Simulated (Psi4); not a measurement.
# C2H3In (SMILES C#[C][InH2]): HSE06/def2-SVPD (core potential)

What is the vertical singlet–triplet gap of C2H3In at HSE06/def2-SVPD (core potential)? 

Program for the calculation: Psi4 1.11.

### Step 1. The system as given

The species is C2H3In (6 atoms), meant as a singlet with charge 0. As SMILES, `C#[C][InH2]`. Geometry: relaxed at PBE0-D4/def2-TZVP.

Bond lengths: C1–C2 1.210 Å, C2–In3 2.097 Å, C1–H4 1.067 Å, In3–H5 1.713 Å, In3–H6 1.713 Å. Angles: C1–C2–In3 180.0°, C2–C1–H4 180.0°, C2–In3–H5 117.0°, C2–In3–H6 117.0°, H5–In3–H6 126.0°.

### Step 2. Energy and gradient at HSE06/def2-SVPD (core potential)

Input file calc.inp:

```
memory 2200 mb

molecule geom {
  0 1
  C     -0.186600    -1.928000     0.015100
  C     -0.070400    -0.723400     0.005900
  In     0.131900     1.363900    -0.010600
  H     -0.289000    -2.989600     0.023300
  H      0.673500     2.081500    -1.468800
  H     -0.259400     2.195500     1.435000
  units angstrom
  symmetry c1
}

set basis def2-SVPD
set puream true
set e_convergence 1e-09
set d_convergence 1e-08
set scf_type pk
set dft_radial_points 99
set dft_spherical_points 590

gradient("hse06")
```

Command:

```bash
$ psi4 calc.inp calc.out -n 1
```

calc.out:

```text
[...]
    !!!  WARNING: ECP capability is in beta. Please check occupations closely.  !!!
[...]
  Running in c1 symmetry.
[...]
  Nuclear repulsion =   91.358346393140707
[...]
  Multiplicity = 1
[...]
  Nalpha       = 18
  Nbeta        = 18
[...]
    Number of basis functions: 96
[...]
   @RKS iter   1:  -267.53575478529382   -8.34053e-01   7.97181e-03 ADIIS/DIIS
[...]
   @RKS iter  11:  -267.88967554904559    1.59162e-11   2.60362e-09 DIIS
[...]
    Orbital Energies [Eh]
    ---------------------
    Doubly Occupied:
       1A    -10.220798     2A    -10.210689     3A     -4.713075
       4A     -3.114997     5A     -3.103207     6A     -3.102247
       7A     -0.787806     8A     -0.779597     9A     -0.778720
      10A     -0.777183    11A     -0.774771    12A     -0.731944
      13A     -0.532813    14A     -0.449080    15A     -0.328384
      16A     -0.307918    17A     -0.284531    18A     -0.271951
[...]
  @RKS Final Energy:  -267.88967554904559
   => Energetics <=
    Nuclear Repulsion Energy =             91.3583463931407067
    One-Electron Energy =                -620.0958625085830818
    Two-Electron Energy =                 283.0890922198369140
    DFT Exchange-Correlation Energy =     -22.2412516534400986
    Empirical Dispersion Energy =           0.0000000000000000
    VV10 Nonlocal Energy =                  0.0000000000000000
    Total Energy =                       -267.8896755490455917
[...]
 Multipole Moments:
 ------------------------------------------------------------------------------------
     Multipole            Electronic (a.u.)      Nuclear  (a.u.)        Total (a.u.)
 ------------------------------------------------------------------------------------
 L = 1.  Multiply by 2.5417464519 to convert [e a0] to [Debye]
 Dipole X            :          3.2989580           -3.2900290            0.0089291
 Dipole Y            :         34.0857842          -33.9949526            0.0908316
 Dipole Z            :         -0.2663047            0.2657071           -0.0005976
 Magnitude           :                                                    0.0912714
[...]
  -Total Gradient:
     Atom            X                  Y                   Z
    ------   -----------------  -----------------  -----------------
       1        0.001494083698     0.015477353776    -0.000123790623
       2       -0.001723324243    -0.017830688905     0.000136400088
       3       -0.000227729765    -0.002335451629     0.000032002894
       4        0.000628428644     0.006489660453    -0.000048564273
       5       -0.000556484330    -0.000849915218     0.001465216114
       6        0.000383824482    -0.000963181718    -0.001461177231
[...]
```

It took 31 s on 1 thread of Intel Xeon 6975P-C (Granite Rapids), shared host; peak memory 1.3 GiB.

### Step 3. The triplet: a single-point energy at UHSE06/def2-SVPD (core potential)

Input file calc.py:

```python
import psi4

psi4.set_memory('2200 MB')
psi4.set_num_threads(1)
psi4.set_output_file('output.dat', False)

mol = psi4.geometry("""
0 3
C     -0.186600    -1.928000     0.015100
C     -0.070400    -0.723400     0.005900
In     0.131900     1.363900    -0.010600
H     -0.289000    -2.989600     0.023300
H      0.673500     2.081500    -1.468800
H     -0.259400     2.195500     1.435000
symmetry c1
""")

options = {'reference': 'uks', 'puream': True, 'e_convergence': 1e-09, 'd_convergence': 1e-08, 'scf_type': 'pk', 'dft_radial_points': 99, 'dft_spherical_points': 590, 'maxiter': 100}
psi4.set_options(options)

E, wfn = psi4.energy('hse06/def2-SVPD', molecule=mol, return_wfn=True)
psi4.oeprop(wfn, 'MULLIKEN_CHARGES', 'DIPOLE', 'WIBERG_LOWDIN_INDICES')
print(f'total energy {E:.8f} hartree = {E * 27.211386:.5f} eV')
```

Command:

```bash
$ python calc.py
```

output.dat (excerpt; [...] marks lines left out):

```text
[...]
    !!!  WARNING: ECP capability is in beta. Please check occupations closely.  !!!
[...]
  Running in c1 symmetry.
[...]
  Nuclear repulsion =   91.358346393140707
[...]
  Multiplicity = 3
[...]
  Nalpha       = 19
  Nbeta        = 17
[...]
    Number of basis functions: 96
[...]
   @UKS iter   1:  -267.30279480900901   -6.01093e-01   8.44001e-03 ADIIS/DIIS
[...]
   @UKS iter  22:  -267.73256850925924   -3.39355e-11   3.38058e-09 DIIS
[...]
   @S^2 Observed:                2.014729755E+00
[...]
  @UKS Final Energy:  -267.73256850925924
   => Energetics <=
    Nuclear Repulsion Energy =             91.3583463931407067
    One-Electron Energy =                -619.5786753819930937
    Two-Electron Energy =                 282.6664711241777468
    DFT Exchange-Correlation Energy =     -22.1787106445846049
    Empirical Dispersion Energy =           0.0000000000000000
    VV10 Nonlocal Energy =                  0.0000000000000000
    Total Energy =                       -267.7325685092592948
  UHF NO Occupations:
  HONO-2 :   17  A 1.9968510
  HONO-1 :   18  A 1.0000000
[...]
 Multipole Moments:
 ------------------------------------------------------------------------------------
     Multipole            Electronic (a.u.)      Nuclear  (a.u.)        Total (a.u.)
 ------------------------------------------------------------------------------------
 L = 1.  Multiply by 2.5417464519 to convert [e a0] to [Debye]
 Dipole X            :          3.2250539           -3.2900290           -0.0649751
 Dipole Y            :         33.3207871          -33.9949526           -0.6741655
 Dipole Z            :         -0.2606879            0.2657071            0.0050192
 Magnitude           :                                                    0.6773079
[...]
  Mulliken Charges: (a.u.)
   Center  Symbol    Alpha    Beta     Spin     Total
       1     C     3.81483  3.30393  0.51090 -1.11876
       2     C     2.17712  2.05702  0.12010  1.76586
       3    IN    11.29979 10.43833  0.86146 -0.73812
       4     H     0.53109  0.55466 -0.02356 -0.08575
       5     H     0.58866  0.32295  0.26570  0.08839
       6     H     0.58851  0.32311  0.26540  0.08838
   Total alpha = 19.00000, Total beta = 17.00000, Total charge =  0.00000
  Wiberg Bond Indices using Orthogonal Lowdin Orbitals:
[...]
```

The script printed:

```text
total energy -267.73256851 hartree = -7285.37427 eV
```

Wall time 49 s (1 thread of Intel Xeon 6975P-C (Granite Rapids), shared host); peak memory 1.3 GiB.

### Step 4. Summary of results

At HSE06/def2-SVPD (core potential):

| quantity | value |
| --- | --- |
| singlet: total energy | -267.88968 Eh |
| singlet: dipole moment | 0.23 D |
| singlet: HOMO energy | -7.40 eV |
| singlet: LUMO energy | -2.41 eV |
| singlet: HOMO–LUMO gap | 4.99 eV |
| singlet: largest force on an atom | 0.921 eV/Å |
| triplet: total energy | -267.73257 Eh |
| triplet: dipole moment | 1.72 D |
| triplet: HOMO energy (highest over α and β) | -3.38 eV |
| triplet: ⟨S²⟩ | 2.015 |
| vertical energy of the triplet above the singlet | 4.275 eV |

At this shape the triplet lies 4.28 eV (412 kJ/mol) above the singlet. The largest force (singlet) is 0.92 eV/Å: the shape isn't a stationary point for this species at this level.
